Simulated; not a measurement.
**SnSiH4ClF (SMILES [F][SnH]([SiH3])[Cl]): HF/STO-3G**

What is the vertical ionisation energy of SnSiH4ClF at HF/STO-3G? 

The calculation is run with an electronic-structure code.

104 further runs of the same task are left out: 6 that didn't finish, 98 set aside as unsound or not needed. Runs told in other sessions of the task aren't counted.

### Step 1. The system as given

SnSiH4ClF: 8 atoms, total charge 0, spin state singlet. SMILES: `[F][SnH]([SiH3])[Cl]`. Geometry: relaxed at PBE0-D4/def2-TZVP.

Bond lengths: F1–Sn2 1.922 Å, Sn2–Si3 2.562 Å, Sn2–Cl4 2.326 Å, Sn2–H5 1.703 Å, Si3–H6 1.483 Å, Si3–H7 1.483 Å, Si3–H8 1.481 Å. Some angles: F1–Sn2–Si3 106.4°, F1–Sn2–Cl4 104.0°, Si3–Sn2–Cl4 108.4°, F1–Sn2–H5 104.3°, Si3–Sn2–H5 125.0°, Cl4–Sn2–H5 106.7°, Sn2–Si3–H6 108.7°, Sn2–Si3–H7 107.9°, Sn2–Si3–H8 107.4°, H6–Si3–H7 110.5°.

### Step 2. A single-point energy at HF/STO-3G

input.yaml

```yaml
crystal:
  periodic: [false, false, false]
  atoms:
    - {symbol: F, position_ang: [-2.164400, 1.207300, 0.065000]}
    - {symbol: Sn, position_ang: [-0.491100, 0.743900, -0.760400]}
    - {symbol: Si, position_ang: [0.772400, -0.710700, 0.928600]}
    - {symbol: Cl, position_ang: [-1.103700, -0.588800, -2.566200]}
    - {symbol: H, position_ang: [0.081000, 2.212200, -1.406000]}
    - {symbol: H, position_ang: [1.077500, 0.107800, 2.127500]}
    - {symbol: H, position_ang: [2.025400, -1.174900, 0.284900]}
    - {symbol: H, position_ang: [-0.104900, -1.854000, 1.270900]}
basis:
  gaussian:
    orbitals: STO-3G
hamiltonian:
  xc: hf
accuracy: high
output: {orbitals: {seedname: orbitals}}
```

Started as:

```sh
$ dft run input.yaml --threads 1 --pin off --max-ram 3480MiB --events-out events.jsonl --progress --plain --runs-dir runs
```

The program printed:

```text
Warning: RAYON_NUM_THREADS=1 ignored (pool sized by the plan → 1); use --threads N
Functional definition: HF
  name "HF"
  exchange = exact_x
  correlation = 0
1068 factors; integrals over basis functions are off by at most 5.7e-9 eV
mean field evaluation 1: about -185142.3270 eV, gradient 2.0e1 eV
mean field evaluation 2: about -185142.3817 eV, gradient 2.0e1 eV
mean field evaluation 4: about -185144.9596 eV, gradient 1.5e0 eV
mean field evaluation 8: about -185144.9740 eV, gradient 3.6e-5 eV
mean field -185144.97401148 eV, -6803.9522991511 hartree, gradient 6.0e-9 eV, S^2 0.000000; 0 other end points of the search recorded, 0 dependent functions left out
reference -185144.97401148 eV, -6803.9522991511 hartree; 47, 47 occupied and 7, 7 virtual orbitals, 1068 factors
Total energy: -185144.97401148 eV, -6803.9522991511 hartree
```

Wall time 2.5 s (1 thread of Arm Neoverse N1, shared host); peak memory 0.15 GiB.

### Step 3. The doublet cation

in.yaml

```yaml
crystal:
  periodic: [false, false, false]
  atoms:
    - {symbol: F, position_ang: [-2.164400, 1.207300, 0.065000]}
    - {symbol: Sn, position_ang: [-0.491100, 0.743900, -0.760400]}
    - {symbol: Si, position_ang: [0.772400, -0.710700, 0.928600]}
    - {symbol: Cl, position_ang: [-1.103700, -0.588800, -2.566200]}
    - {symbol: H, position_ang: [0.081000, 2.212200, -1.406000]}
    - {symbol: H, position_ang: [1.077500, 0.107800, 2.127500]}
    - {symbol: H, position_ang: [2.025400, -1.174900, 0.284900]}
    - {symbol: H, position_ang: [-0.104900, -1.854000, 1.270900]}
basis:
  gaussian: {orbitals: STO-3G}
total_charge: 1
magnetization: {spin_polarized: true, initial_magnetization: 1}
hamiltonian: {xc: hf}
accuracy: high
output: {orbitals: {seedname: orbitals}}
```

Started as:

```sh
$ dft run in.yaml --threads 1 --pin off --max-ram 3480MiB --events-out events.jsonl --progress --plain --runs-dir runs
```

The program printed:

```text
Warning: RAYON_NUM_THREADS=1 ignored (pool sized by the plan → 1); use --threads N
[... 4 set-up lines as earlier in the session ...]
1066 factors; integrals over basis functions are off by at most 5.7e-9 eV
mean field evaluation 1: about -185131.4505 eV, gradient 1.9e1 eV
mean field evaluation 2: about -185131.5025 eV, gradient 1.9e1 eV
mean field evaluation 4: about -185136.7729 eV, gradient 2.2e0 eV
mean field evaluation 8: about -185136.7773 eV, gradient 1.4e0 eV
mean field evaluation 16: about -185138.1614 eV, gradient 6.0e-2 eV
mean field evaluation 32: about -185138.0051 eV, gradient 2.7e-1 eV
mean field evaluation 64: about -185136.4239 eV, gradient 5.7e0 eV
mean field evaluation 96: about -185130.6474 eV, gradient 5.2e0 eV
mean field evaluation 128: about -185137.2890 eV, gradient 2.6e0 eV
mean field -185138.16140552 eV, -6803.7019404999 hartree, gradient 3.5e-8 eV, S^2 0.752785; 2 other end points of the search recorded, 0 dependent functions left out
reference -185138.16140552 eV, -6803.7019404999 hartree; 47, 46 occupied and 7, 8 virtual orbitals, 1066 factors
Total energy: -185138.16140552 eV, -6803.7019404999 hartree
```

Run time: 11 s. Hardware: 1 thread of Arm Neoverse N1, shared host; peak memory 0.23 GiB.

### Step 4. Outcome

At HF/STO-3G:

| quantity | value |
| --- | --- |
| singlet SnSiH4ClF: total energy | -6803.95230 Eh |
| singlet SnSiH4ClF: HOMO energy | -8.54 eV |
| singlet SnSiH4ClF: LUMO energy | 7.82 eV |
| singlet SnSiH4ClF: HOMO–LUMO gap | 16.36 eV |
| doublet cation: total energy | -6803.70194 Eh |
| doublet cation: HOMO energy (highest over α and β) | -14.26 eV |
| doublet cation: LUMO energy (lowest over α and β) | -3.78 eV |
| doublet cation: ⟨S²⟩ | 0.753 |
| vertical ionisation energy (to the doublet cation) | 6.813 eV |

In words: The vertical ionisation energy comes to 6.81 eV (157 kcal/mol). −ε(HOMO) before ionisation, 8.54 eV, is 1.72 eV above this ionisation energy. In a minimal basis such a difference can be off by several eV, whatever the method. Relativity is left out (singlet SnSiH4ClF) although the molecule holds a heavy atom. Relativity is left out (doublet cation) although the molecule holds a heavy atom.
